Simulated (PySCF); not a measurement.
# Xe: the SCF solver's settings

Do solver options change the result for Xe, or only the number of cycles?

The runs use PySCF 2.14.0; each script names its method and basis.

5 further runs of the same task are left out: 4 for a known fault of the program, 1 that didn't finish.

**1. The atom**

Xe: 1 atom, charge 0, spin multiplicity 1.

**2. The base run**

input.py

```python
from pyscf import gto, scf, mp

mol = gto.M(
    atom='Xe 0 0 0',
    basis='jorge-dzp',
    charge=0,
    spin=0,
    verbose=4,
)
mf = scf.UHF(mol)
mf.kernel()
mp.MP2(mf, frozen=18).kernel()
mf.dip_moment()
print('orbital energies (hartree):', [e[max(0, n-3):n+3].round(4) for e, n in zip(mf.mo_energy, mol.nelec)])
```

Started as:

```sh
$ OMP_NUM_THREADS=1 python input.py
```

The log of this run is left out.

It gives: E(SCF) = -7225.180380 Eh, 6 cycles, E(MP2) − E(SCF) = -0.39805 Eh.

No relativity is included for the heavy element.

**3. Second-order solver on**

Run 1 changes second-order solver: off → on.

Edit input.py of step 2 so:

```diff
@@ -10,2 +10,3 @@
 mf = scf.UHF(mol)
+mf = mf.newton()
 mf.kernel()
```

Started as:

```sh
$ OMP_NUM_THREADS=1 python input.py
```

Standard output:

```text
PySCF version 2.14.0

[INPUT] verbose = 4
[INPUT] num. atoms = 1
[INPUT] num. electrons = 54
[INPUT] charge = 0
[INPUT] spin (= nelec alpha-beta = 2S) = 0
[INPUT] symmetry False subgroup None
[INPUT] Mole.unit = angstrom
[INPUT] Symbol           X                Y                Z      unit          X                Y                Z       unit  Magmom
[INPUT]  1 Xe     0.000000000000   0.000000000000   0.000000000000 AA    0.000000000000   0.000000000000   0.000000000000 Bohr   0.0

nuclear repulsion = 0
number of shells = 18
number of NR pGTOs = 111
number of NR cGTOs = 48
basis = jorge-dzp
ecp = {}

******** <class 'pyscf.soscf.newton_ah.SecondOrderUHF'> ********
method = SecondOrderUHF
initial guess = minao
damping factor = 0
level_shift factor = 0
DIIS = <class 'pyscf.scf.diis.CDIIS'>
diis_start_cycle = 1
diis_space = 8
diis_damp = 0
SCF conv_tol = 1e-09
SCF conv_tol_grad = None
SCF max_cycles = 50
direct_scf = True
direct_scf_tol = 1e-13
number electrons alpha = 27  beta = 27
******** <class 'pyscf.scf.uhf.UHF'> Newton solver flags ********
SCF tol = 1e-09
conv_tol_grad = None
max. SCF cycles = 50
direct_scf = True
direct_scf_tol = 1e-13
max_cycle_inner = 12
max_stepsize = 0.05
ah_start_tol = 1e+09
ah_level_shift = 0
ah_conv_tol = 1e-12
ah_lindep = 1e-14
ah_start_cycle = 1
ah_max_cycle = 40
ah_grad_trust_region = 2.5
kf_interval = 4
kf_trust_region = 5
canonicalization = True
Set conv_tol_grad to 3.16228e-05
[... the frontier-level lines of each cycle are left out ...]
Initial guess E= -7225.14982859285  |g|= 1.50116
macro= 0  E= -7225.18037986387  delta_E= -0.0305513  |g|= 0.0343691  3 KF 9 JK
macro= 1  E= -7225.18037993005  delta_E= -6.61794e-08  |g|= 0.000664406  1 KF 4 JK
macro= 2  E= -7225.18037993004  delta_E= 1.00044e-11  |g|= 1.22899e-05  1 KF 2 JK
Canonicalize SCF orbitals
macro X = 3  E=-7225.18037993004  |g|= 1.22899e-05  total 6 KF 19 JK
converged SCF energy = -7225.18037993004  <S^2> = -1.0658141e-14  2S+1 = 1

******** <class 'pyscf.mp.ump2.UMP2'> ********
nocc = (np.int64(9), np.int64(9)), nmo = (30, 30)
frozen orbitals 18
E(UMP2) = -7225.57842886651  E_corr = -0.398048936466944
E(SCS-UMP2) = -7225.52200594672  E_corr = -0.34162601667268
E_corr(same-spin) = -0.156960815870368
E_corr(oppo-spin) = -0.241088120596576
Dipole moment(X, Y, Z, Debye):  0.00000, -0.00000,  0.00000
orbital energies (hartree): [array([-0.4522, -0.4522, -0.4522,  0.3382,  0.3382,  0.3382]), array([-0.4522, -0.4522, -0.4522,  0.3382,  0.3382,  0.3382])]
```

Wall time 1 s (1 thread of Intel Xeon Platinum 8488C, shared host); peak memory 0.13 GiB.

This run: E(SCF) = -7225.180380 Eh (no change), 3 macro-iterations, E(MP2) − E(SCF) = -0.39805 Eh.

**4. DIIS space 12**

Run 2 changes DIIS space: default → 12.

Edit input.py of step 2 so:

```diff
@@ -10,2 +10,3 @@
 mf = scf.UHF(mol)
+mf.diis_space = 12
 mf.kernel()
```

Started as:

```sh
$ OMP_NUM_THREADS=1 python input.py
```

Standard output:

```text
[... 19 set-up lines left out, the same as in an earlier log ...]
******** <class 'pyscf.scf.uhf.UHF'> ********
method = UHF
[... 5 set-up lines left out, the same as in an earlier log ...]
diis_space = 12
[... 7 set-up lines left out, the same as in an earlier log ...]
Set gradient conv threshold to 3.16228e-05
init E= -7175.29173725199
[... the frontier-level lines of each cycle are left out ...]
cycle= 1 E= -7225.14982859285  delta_E= -49.9  |g|=  1.5  |ddm|= 2.41
cycle= 2 E= -7225.18021717948  delta_E= -0.0304  |g|= 0.0766  |ddm|= 0.676
cycle= 3 E= -7225.18037702697  delta_E= -0.00016  |g|= 0.00272  |ddm|= 0.0214
cycle= 4 E= -7225.18037988174  delta_E= -2.85e-06  |g|= 0.000375  |ddm|= 0.00777
cycle= 5 E= -7225.18037992975  delta_E= -4.8e-08  |g|= 5.02e-05  |ddm|= 0.00071
cycle= 6 E= -7225.18037993005  delta_E= -3.04e-10  |g|= 7.78e-07  |ddm|= 8.66e-05
Extra cycle  E= -7225.18037993006  delta_E= -4.55e-12  |g|= 1.43e-07  |ddm|= 3.31e-06
converged SCF energy = -7225.18037993006  <S^2> = -7.1054274e-15  2S+1 = 1

******** <class 'pyscf.mp.ump2.UMP2'> ********
nocc = (np.int64(9), np.int64(9)), nmo = (30, 30)
frozen orbitals 18
E(UMP2) = -7225.57842887327  E_corr = -0.398048943213175
E(SCS-UMP2) = -7225.52200595157  E_corr = -0.341626021513515
E_corr(same-spin) = -0.156960819625724
E_corr(oppo-spin) = -0.24108812358745
Dipole moment(X, Y, Z, Debye):  0.00000,  0.00000, -0.00000
orbital energies (hartree): [array([-0.4522, -0.4522, -0.4522,  0.3382,  0.3382,  0.3382]), array([-0.4522, -0.4522, -0.4522,  0.3382,  0.3382,  0.3382])]
```

Wall time 1.1 s (1 thread of Intel Xeon Platinum 8488C, shared host).

Result: E(SCF) = -7225.180380 Eh (no change), 6 cycles, E(MP2) − E(SCF) = -0.39805 Eh.

**5. DIIS space off**

Run 3 changes DIIS space: default → off.

Edit input.py of step 2 so:

```diff
@@ -10,2 +10,3 @@
 mf = scf.UHF(mol)
+mf.diis = False
 mf.kernel()
```

Started as:

```sh
$ OMP_NUM_THREADS=1 python input.py
```

Standard output:

```text
[... 24 set-up lines left out, the same as in an earlier log ...]
DIIS disabled
[... 7 set-up lines left out, the same as in an earlier log ...]
init E= -7175.29173725199
[... the frontier-level lines of each cycle are left out ...]
cycle= 1 E= -7225.14982859285  delta_E= -49.9  |g|=  1.5  |ddm|= 2.41
cycle= 2 E= -7225.18021717948  delta_E= -0.0304  |g|= 0.0766  |ddm|= 0.676
cycle= 3 E= -7225.18037767721  delta_E= -0.00016  |g|= 0.00323  |ddm|= 0.0221
cycle= 4 E= -7225.18037988932  delta_E= -2.21e-06  |g|= 0.000354  |ddm|= 0.00739
cycle= 5 E= -7225.18037992927  delta_E= -4e-08  |g|= 5.47e-05  |ddm|= 0.000524
cycle= 6 E= -7225.18037993004  delta_E= -7.63e-10  |g|= 7.44e-06  |ddm|= 0.000123
Extra cycle  E= -7225.18037993005  delta_E= -1.55e-11  |g|= 1.08e-06  |ddm|= 1.01e-05
converged SCF energy = -7225.18037993005  <S^2> = -3.5527137e-15  2S+1 = 1

******** <class 'pyscf.mp.ump2.UMP2'> ********
nocc = (np.int64(9), np.int64(9)), nmo = (30, 30)
frozen orbitals 18
E(UMP2) = -7225.57842887635  E_corr = -0.398048946293184
E(SCS-UMP2) = -7225.52200595333  E_corr = -0.341626023275393
E_corr(same-spin) = -0.156960821857417
E_corr(oppo-spin) = -0.241088124435767
Dipole moment(X, Y, Z, Debye):  0.00000, -0.00000,  0.00000
orbital energies (hartree): [array([-0.4522, -0.4522, -0.4522,  0.3382,  0.3382,  0.3382]), array([-0.4522, -0.4522, -0.4522,  0.3382,  0.3382,  0.3382])]
```

Wall time 1 s (1 thread of Intel Xeon Platinum 8488C, shared host).

This run: E(SCF) = -7225.180380 Eh (no change), 6 cycles, E(MP2) − E(SCF) = -0.39805 Eh.

**6. Cycle limit 8**

Run 4 changes cycle limit: 50 → 8.

Edit input.py of step 2 so:

```diff
@@ -10,2 +10,3 @@
 mf = scf.UHF(mol)
+mf.max_cycle = 8
 mf.kernel()
```

Started as:

```sh
$ OMP_NUM_THREADS=1 python input.py
```

Standard output:

```text
[... 30 set-up lines left out, the same as in an earlier log ...]
SCF max_cycles = 8
[... 4 set-up lines left out, the same as in an earlier log ...]
init E= -7175.29173725199
[... the frontier-level lines of each cycle are left out ...]
cycle= 1 E= -7225.14982859285  delta_E= -49.9  |g|=  1.5  |ddm|= 2.41
cycle= 2 E= -7225.18021717948  delta_E= -0.0304  |g|= 0.0766  |ddm|= 0.676
cycle= 3 E= -7225.18037702697  delta_E= -0.00016  |g|= 0.00272  |ddm|= 0.0214
cycle= 4 E= -7225.18037988174  delta_E= -2.85e-06  |g|= 0.000375  |ddm|= 0.00777
cycle= 5 E= -7225.18037992975  delta_E= -4.8e-08  |g|= 5.02e-05  |ddm|= 0.00071
cycle= 6 E= -7225.18037993005  delta_E= -3.04e-10  |g|= 7.78e-07  |ddm|= 8.66e-05
Extra cycle  E= -7225.18037993006  delta_E= -4.55e-12  |g|= 1.43e-07  |ddm|= 3.31e-06
converged SCF energy = -7225.18037993006  <S^2> = -7.1054274e-15  2S+1 = 1

******** <class 'pyscf.mp.ump2.UMP2'> ********
nocc = (np.int64(9), np.int64(9)), nmo = (30, 30)
frozen orbitals 18
E(UMP2) = -7225.57842887327  E_corr = -0.398048943213175
E(SCS-UMP2) = -7225.52200595157  E_corr = -0.341626021513515
E_corr(same-spin) = -0.156960819625724
E_corr(oppo-spin) = -0.24108812358745
Dipole moment(X, Y, Z, Debye):  0.00000,  0.00000, -0.00000
orbital energies (hartree): [array([-0.4522, -0.4522, -0.4522,  0.3382,  0.3382,  0.3382]), array([-0.4522, -0.4522, -0.4522,  0.3382,  0.3382,  0.3382])]
```

Run time: 0.97 s. Hardware: 1 thread of Intel Xeon Platinum 8488C, shared host.

Outcome: E(SCF) = -7225.180380 Eh (no change), 6 cycles, E(MP2) − E(SCF) = -0.39805 Eh.

**7. All runs together**

```csv
run,E(SCF) (hartree),from base (eV),cycles,gap (eV),after the SCF
base,-7225.180380,0,6,21.51,"MP2 correlation -10.831 eV, core frozen"
second-order solver on,-7225.180380,0.0000,3 macro,21.51,"MP2 correlation -10.831 eV, core frozen"
DIIS space 12,-7225.180380,0.0000,6,21.51,"MP2 correlation -10.831 eV, core frozen"
DIIS space off,-7225.180380,0.0000,6,21.51,"MP2 correlation -10.831 eV, core frozen"
cycle limit 8,-7225.180380,0.0000,6,21.51,"MP2 correlation -10.831 eV, core frozen"
```

Wall time on 1 thread of Intel Xeon Platinum 8488C, shared host, start-up included: base 0.97 s; second-order solver on 1 s; DIIS space 12 1.1 s; DIIS space off 1 s; cycle limit 8 0.97 s.

Distance from each run's final energy (log10 hartree) by cycle:

```csv
run,cycle 1,cycle 2,cycle 3,cycle 5,cycle 8,cycle 12
base,-1.5,-3.8,-5.5,-9.5,done,done
second-order solver on,-7.2,-11.0,< -11,done,done,done
DIIS space 12,-1.5,-3.8,-5.5,-9.5,done,done
DIIS space off,-1.5,-3.8,-5.6,-9.1,done,done
cycle limit 8,-1.5,-3.8,-5.5,-9.5,done,done
```

No change of the SCF energy comes from second-order solver on or DIIS space 12 or DIIS space off or cycle limit 8. With DIIS space 12, DIIS space off, cycle limit 8 the path hardly changes: 6 cycles against 6. The cycles with DIIS space 12 repeat those of the base digit for digit, so the setting never acted.
